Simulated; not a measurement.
# SnH3F (SMILES [F][SnH3]): HF/def2-TZVP (core potential)

What is the vertical ionisation energy of SnH3F at HF/def2-TZVP (core potential)? 

Program for the calculation: unnamed code.

28 further runs of the same task are left out: 28 set aside as unsound or not needed. Runs told in other sessions of the task aren't counted.

### Step 1. The system as given

The species is SnH3F (5 atoms), meant as a singlet with charge 0. SMILES: `[F][SnH3]`. Geometry: relaxed at PBE0-D4/def2-TZVP.

Bond lengths: F1–Sn2 1.926 Å, Sn2–H3 1.701 Å, Sn2–H4 1.701 Å, Sn2–H5 1.701 Å. Angles: F1–Sn2–H3 104.7°, F1–Sn2–H4 104.7°, F1–Sn2–H5 104.7°, H3–Sn2–H4 113.8°, H3–Sn2–H5 113.8°, H4–Sn2–H5 113.8°.

### Step 2. A single-point energy at HF/def2-TZVP (core potential)

The input, input.yaml:

```yaml
crystal:
  periodic: [false, false, false]
  atoms:
    - symbol: F
      position_ang: [-1.285000, 0.718300, 1.005000]
    - symbol: Sn
      position_ang: [0.100400, -0.065900, -0.079000]
    - symbol: H
      position_ang: [-0.528400, -0.054800, -1.659100]
    - symbol: H
      position_ang: [0.318900, -1.626500, 0.560600]
    - symbol: H
      position_ang: [1.444100, 0.955200, 0.131000]
basis:
  gaussian:
    orbitals: def2-TZVP
magnetization:
  spin_polarized: false
hamiltonian:
  xc: hf
accuracy: high
output:
  orbitals: {seedname: orbitals}
```

Run with:

```bash
dft run input.yaml --threads 1 --pin off --max-ram 2610MiB --events-out events.jsonl --progress --plain --runs-dir runs
```

Standard output:

```text
Warning: RAYON_NUM_THREADS=1 ignored (pool sized by the plan → 1); use --threads N
Functional definition: HF
  name "HF"
  exchange = exact_x
  correlation = 0
1858 factors; integrals over basis functions are off by at most 4.0e-9 eV
mean field evaluation 1: about -8558.3414 eV, gradient 3.2e1 eV
mean field evaluation 2: about -8558.3799 eV, gradient 3.2e1 eV
mean field evaluation 4: about -8560.3401 eV, gradient 1.7e0 eV
mean field evaluation 8: about -8560.3583 eV, gradient 9.2e-2 eV
mean field -8560.35828816 eV, -314.5873646707 hartree, gradient 3.6e-8 eV, S^2 0.000000; 0 other end points of the search recorded, 0 dependent functions left out
reference -8560.35828816 eV, -314.5873646707 hartree; 17, 17 occupied and 82, 82 virtual orbitals, 1858 factors
Total energy: -8560.35828816 eV, -314.5873646707 hartree
```

Wall time 1.5 s (1 thread of AMD EPYC 9R45 (Zen 5), shared host); peak memory 0.26 GiB.

### Step 3. The doublet cation at the same level

The input, in.yaml:

```yaml
crystal:
  periodic: [false, false, false]
  atoms:
    - {symbol: F, position_ang: [-1.285000, 0.718300, 1.005000]}
    - {symbol: Sn, position_ang: [0.100400, -0.065900, -0.079000]}
    - {symbol: H, position_ang: [-0.528400, -0.054800, -1.659100]}
    - {symbol: H, position_ang: [0.318900, -1.626500, 0.560600]}
    - {symbol: H, position_ang: [1.444100, 0.955200, 0.131000]}
basis:
  gaussian: {orbitals: def2-TZVP}
total_charge: 1
magnetization: {spin_polarized: true, initial_magnetization: 1}
hamiltonian: {xc: hf}
accuracy: high
output: {orbitals: {seedname: orbitals}}
```

Run with:

```bash
dft run in.yaml --threads 1 --pin off --max-ram 2610MiB --events-out events.jsonl --progress --plain --runs-dir runs
```

Standard output:

```text
Warning: RAYON_NUM_THREADS=1 ignored (pool sized by the plan → 1); use --threads N
[... 4 set-up lines as earlier in the session ...]
1858 factors; integrals over basis functions are off by at most 4.0e-9 eV
mean field evaluation 1: about -8540.2981 eV, gradient 4.9e1 eV
mean field evaluation 2: about -8540.3048 eV, gradient 4.9e1 eV
mean field evaluation 4: about -8548.2732 eV, gradient 5.9e0 eV
mean field evaluation 8: about -8548.7378 eV, gradient 6.4e-1 eV
mean field evaluation 16: about -8548.7523 eV, gradient 1.8e-4 eV
mean field evaluation 32: about -8548.7495 eV, gradient 2.7e-1 eV
mean field evaluation 64: about -8548.7525 eV, gradient 8.0e-4 eV
mean field evaluation 96: about -8548.7518 eV, gradient 3.9e-4 eV
mean field evaluation 128: about -8548.7557 eV, gradient 7.8e-3 eV
mean field evaluation 160: about -8548.7557 eV, gradient 9.7e-5 eV
mean field evaluation 192: about -8540.8863 eV, gradient 1.4e1 eV
mean field evaluation 224: about -8548.7555 eV, gradient 4.3e-2 eV
mean field evaluation 256: about -8548.7519 eV, gradient 1.7e-2 eV
mean field evaluation 288: about -8544.7073 eV, gradient 8.3e0 eV
mean field evaluation 320: about -8548.7523 eV, gradient 6.0e-3 eV
mean field evaluation 352: about -8548.7556 eV, gradient 1.1e-3 eV
mean field evaluation 384: about -8548.7556 eV, gradient 1.6e-4 eV
mean field evaluation 416: about -8548.7390 eV, gradient 8.7e-1 eV
mean field evaluation 448: about -8548.4960 eV, gradient 8.7e-1 eV
mean field evaluation 480: about -8548.7519 eV, gradient 1.2e-2 eV
mean field evaluation 512: about -8548.7557 eV, gradient 7.7e-3 eV
mean field evaluation 544: about -8548.7556 eV, gradient 1.1e-3 eV
mean field evaluation 576: about -8548.7555 eV, gradient 1.6e-4 eV
mean field evaluation 608: about -8548.7390 eV, gradient 8.7e-1 eV
mean field evaluation 640: about -8548.4893 eV, gradient 8.7e-1 eV
mean field evaluation 672: about -8548.7518 eV, gradient 1.2e-2 eV
mean field evaluation 704: about -8548.6279 eV, gradient 1.5e0 eV
mean field -8548.75569037 eV, -314.1609770664 hartree, gradient 1.0e-8 eV, S^2 0.760069; 7 other end points of the search recorded, 0 dependent functions left out
reference -8548.75569037 eV, -314.1609770664 hartree; 17, 16 occupied and 82, 83 virtual orbitals, 1858 factors
Total energy: -8548.75569037 eV, -314.1609770664 hartree
```

Wall time 22 s (1 thread of AMD EPYC 9R45 (Zen 5), shared host); peak memory 0.35 GiB.

### Step 4. What came out

Level: HF/def2-TZVP (core potential).

| quantity | value |
| --- | --- |
| singlet SnH3F: total energy | -314.58736 Eh |
| singlet SnH3F: HOMO energy | -12.68 eV |
| singlet SnH3F: LUMO energy | 1.71 eV |
| singlet SnH3F: HOMO–LUMO gap | 14.39 eV |
| doublet cation: total energy | -314.16098 Eh |
| doublet cation: HOMO energy (highest over α and β) | -18.30 eV |
| doublet cation: LUMO energy (lowest over α and β) | -8.57 eV |
| doublet cation: ⟨S²⟩ | 0.760 |
| vertical ionisation energy (to the doublet cation) | 11.603 eV |

What this shows: The vertical ionisation energy comes to 11.60 eV (1119 kJ/mol). The negative HOMO energy of the first species, 12.68 eV, lies 1.08 eV above that difference.
